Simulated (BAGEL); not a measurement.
# HF/6-31G(d) (density fitting with qzvpp-jkfit, spherical functions) run of C2H6BN (SMILES CC1BN1)

Aim: the vertical ionisation energy of C2H6BN at HF/6-31G* (density fitting with qzvpp-jkfit, spherical functions), from 2 runs. 

Program for the calculation: BAGEL 1.2.2.

1 further run of the same task is left out (set aside as unsound or not needed).

**1. The structure to begin with**

C2H6BN: 10 atoms, total charge 0, spin state singlet. As SMILES, `CC1BN1`. The shape is that of a PBE0-D4/def2-TZVP optimisation.

Bond lengths: C1–C2 1.507 Å, C2–B3 1.564 Å, C2–N4 1.468 Å, B3–N4 1.343 Å, C1–H5 1.096 Å, C1–H6 1.094 Å, C1–H7 1.093 Å, C2–H8 1.092 Å, B3–H9 1.184 Å, N4–H10 1.003 Å. Some angles: C1–C2–B3 123.9°, C1–C2–N4 118.5°, B3–C2–N4 52.5°, C2–B3–N4 60.1°, C2–N4–B3 67.4°, C1–C2–H8 113.5°, B3–C2–H8 119.4°, N4–C2–H8 114.5°, C2–C1–H5 112.0°, C2–C1–H6 110.3°.

**2. A single-point energy at HF/6-31G(d) (density fitting with qzvpp-jkfit, spherical functions)**

input.json reads:

```json
{ "bagel": [

{
  "title": "molecule",
  "basis": "6-31gs.json",
  "df_basis": "qzvpp-jkfit",
  "angstrom": true,
  "geometry": [
    { "atom": "C", "xyz": [   -0.871700,    0.715400,   -0.584800 ] },
    { "atom": "C", "xyz": [   -0.193900,   -0.495100,    0.002500 ] },
    { "atom": "B", "xyz": [    0.728800,   -0.451600,    1.264200 ] },
    { "atom": "N", "xyz": [    1.273100,   -0.527900,    0.038400 ] },
    { "atom": "H", "xyz": [   -0.847600,    0.709100,   -1.680400 ] },
    { "atom": "H", "xyz": [   -1.921700,    0.746400,   -0.281000 ] },
    { "atom": "H", "xyz": [   -0.397800,    1.639500,   -0.244000 ] },
    { "atom": "H", "xyz": [   -0.661100,   -1.438800,   -0.287800 ] },
    { "atom": "H", "xyz": [    0.968600,   -0.379500,    2.421400 ] },
    { "atom": "H", "xyz": [    2.006400,   -0.568700,   -0.645400 ] }
  ]
},
{
  "title": "hf"
},
{
  "title": "print",
  "file": "orbitals.molden",
  "orbitals": true
}

]}
```

The basis set 6-31G* is read from a file made from the Basis Set Exchange's data (not shown).

Launch:

```console
$ BAGEL_NUM_THREADS=1 BAGEL input.json > input.out
```

The program printed:

```text
* using 1 threads per process

  ===============================================================
  ===============================================================

  *** Geometry ***

  { "atom" : "C", "xyz" : [     -1.647274,      1.351910,     -1.105112 ] },
  { "atom" : "C", "xyz" : [     -0.366418,     -0.935603,      0.004724 ] },
  { "atom" : "B", "xyz" : [      1.377232,     -0.853400,      2.388992 ] },
  { "atom" : "N", "xyz" : [      2.405810,     -0.997586,      0.072565 ] },
  { "atom" : "H", "xyz" : [     -1.601732,      1.340005,     -3.175496 ] },
  { "atom" : "H", "xyz" : [     -3.631487,      1.410492,     -0.531013 ] },
  { "atom" : "H", "xyz" : [     -0.751733,      3.098206,     -0.461093 ] },
  { "atom" : "H", "xyz" : [     -1.249298,     -2.718938,     -0.543863 ] },
  { "atom" : "H", "xyz" : [      1.830389,     -0.717151,      4.575783 ] },
  { "atom" : "H", "xyz" : [      3.791546,     -1.074687,     -1.219629 ] },

  Number of auxiliary basis functions:      410

  Since a DF basis is specified, we compute 2- and 3-index integrals:
    o Being stored without compression. Storage requirement is 0.015 GB

  Number of basis functions:       68
  Number of electrons      :       30

    * METHOD: MOLECULE                             0.16

  *** RHF ***

  === Nuclear Repulsion ===
   108.6475929836

      * DIIS with orbital gradients will be used.

  === RHF iteration (6-31gs.json) ===
      0       -158.14227912          0.02299771           0.03
      1       -158.27489845          0.01315476           0.03
      2       -158.32135237          0.00224191           0.03
      3       -158.32325054          0.00059059           0.03
      4       -158.32336291          0.00010004           0.03
      5       -158.32336817          0.00003372           0.03
      6       -158.32336876          0.00001182           0.03
      7       -158.32336888          0.00000322           0.03
      8       -158.32336889          0.00000114           0.03
      9       -158.32336889          0.00000041           0.03
     10       -158.32336889          0.00000016           0.03
     11       -158.32336889          0.00000006           0.03
     12       -158.32336889          0.00000002           0.03
     13       -158.32336889          0.00000001           0.03
    * SCF iteration converged.

    * Permanent dipole moment:
           (   -0.214407,     0.022011,     0.279885) a.u.

    * METHOD: HF                                   0.47

    * METHOD: PRINT                                0.01

  ===============================================================
```

Wall time 0.8 s (1 thread of Arm Neoverse V1, shared host); peak memory 0.084 GiB.

**3. The doublet cation, same level**

hf.json reads:

```json
{ "bagel": [

{
  "title": "molecule",
  "basis": "6-31gs.json",
  "df_basis": "qzvpp-jkfit",
  "angstrom": "true",
  "geometry": [
    { "atom": "C", "xyz": [   -0.871700,    0.715400,   -0.584800 ] },
    { "atom": "C", "xyz": [   -0.193900,   -0.495100,    0.002500 ] },
    { "atom": "B", "xyz": [    0.728800,   -0.451600,    1.264200 ] },
    { "atom": "N", "xyz": [    1.273100,   -0.527900,    0.038400 ] },
    { "atom": "H", "xyz": [   -0.847600,    0.709100,   -1.680400 ] },
    { "atom": "H", "xyz": [   -1.921700,    0.746400,   -0.281000 ] },
    { "atom": "H", "xyz": [   -0.397800,    1.639500,   -0.244000 ] },
    { "atom": "H", "xyz": [   -0.661100,   -1.438800,   -0.287800 ] },
    { "atom": "H", "xyz": [    0.968600,   -0.379500,    2.421400 ] },
    { "atom": "H", "xyz": [    2.006400,   -0.568700,   -0.645400 ] }
  ]
},
{ "title": "uhf", "charge": 1, "nopen": 1 },
{ "title": "print", "file": "orbitals.molden", "orbitals": "true" }

]}
```

The basis set 6-31G* is read from a file made from the Basis Set Exchange's data (not shown).

Launch:

```console
$ BAGEL_NUM_THREADS=1 BAGEL hf.json > hf.out
```

The program printed:

```text
* using 1 threads per process

  ===============================================================
  ===============================================================

  *** Geometry ***

  { "atom" : "C", "xyz" : [     -1.647274,      1.351910,     -1.105112 ] },
  { "atom" : "C", "xyz" : [     -0.366418,     -0.935603,      0.004724 ] },
  { "atom" : "B", "xyz" : [      1.377232,     -0.853400,      2.388992 ] },
  { "atom" : "N", "xyz" : [      2.405810,     -0.997586,      0.072565 ] },
  { "atom" : "H", "xyz" : [     -1.601732,      1.340005,     -3.175496 ] },
  { "atom" : "H", "xyz" : [     -3.631487,      1.410492,     -0.531013 ] },
  { "atom" : "H", "xyz" : [     -0.751733,      3.098206,     -0.461093 ] },
  { "atom" : "H", "xyz" : [     -1.249298,     -2.718938,     -0.543863 ] },
  { "atom" : "H", "xyz" : [      1.830389,     -0.717151,      4.575783 ] },
  { "atom" : "H", "xyz" : [      3.791546,     -1.074687,     -1.219629 ] },

  Number of auxiliary basis functions:      410

  Since a DF basis is specified, we compute 2- and 3-index integrals:
    o Being stored without compression. Storage requirement is 0.015 GB

  Number of basis functions:       68
  Number of electrons      :       30

    * METHOD: MOLECULE                             0.16

  *** Open-shell HF ***

  === Nuclear Repulsion ===
   108.6475929836

      * DIIS with orbital gradients will be used.

  === UHF iteration (6-31gs.json) ===
      0       -157.83145778          0.04021224           0.05
      1       -157.94990454          0.02381205           0.05
      2       -157.97637714          0.01509052           0.05
      3       -157.99326433          0.00207280           0.05
      4       -157.99453865          0.00077752           0.05
      5       -157.99483060          0.00041880           0.05
      6       -157.99498980          0.00022490           0.05
      7       -157.99504855          0.00018291           0.05
      8       -157.99512640          0.00013153           0.05
      9       -157.99517713          0.00008909           0.05
     10       -157.99520246          0.00005829           0.05
     11       -157.99521076          0.00003559           0.05
     12       -157.99521301          0.00001843           0.05
     13       -157.99521335          0.00001117           0.05
     14       -157.99521350          0.00000595           0.05
     15       -157.99521354          0.00000334           0.05
     16       -157.99521355          0.00000230           0.05
     17       -157.99521355          0.00000181           0.05
     18       -157.99521356          0.00000146           0.05
     19       -157.99521356          0.00000109           0.05
     20       -157.99521357          0.00000082           0.05
     21       -157.99521357          0.00000049           0.05
     22       -157.99521357          0.00000025           0.05
     23       -157.99521357          0.00000015           0.05
     24       -157.99521357          0.00000010           0.05
     25       -157.99521357          0.00000006           0.05
     26       -157.99521357          0.00000004           0.06
     27       -157.99521357          0.00000003           0.05
     28       -157.99521357          0.00000003           0.05
     29       -157.99521357          0.00000002           0.05
     30       -157.99521357          0.00000001           0.05
     31       -157.99521357          0.00000001           0.05
     32       -157.99521357          0.00000001           0.05
    * SCF iteration converged.

    * S^2 (UHF) is 0.7579

    * Permanent dipole moment:
           (   -0.192928,     0.344741,    -0.150251) a.u.

    * METHOD: UHF                                  1.81

    * METHOD: PRINT                                0.01

  ===============================================================
```

It took 2.1 s on 1 thread of Arm Neoverse V1, shared host; peak memory 0.084 GiB.

**4. Summary of results**

At HF/6-31G* (density fitting with qzvpp-jkfit, spherical functions):

```
                                          quantity          value
                      singlet C2H6BN: total energy  -158.32337 Eh
                     singlet C2H6BN: dipole moment         0.90 D
                       singlet C2H6BN: HOMO energy      -10.41 eV
                       singlet C2H6BN: LUMO energy        4.68 eV
                     singlet C2H6BN: HOMO–LUMO gap       15.10 eV
                      doublet cation: total energy  -157.99521 Eh
                              doublet cation: ⟨S²⟩          0.758
vertical ionisation energy (to the doublet cation)       8.930 eV
```

**Reading.** Removing an electron at fixed nuclei costs 8.93 eV (862 kJ/mol). The negative HOMO energy of the first species, 10.41 eV, lies 1.48 eV above that difference.
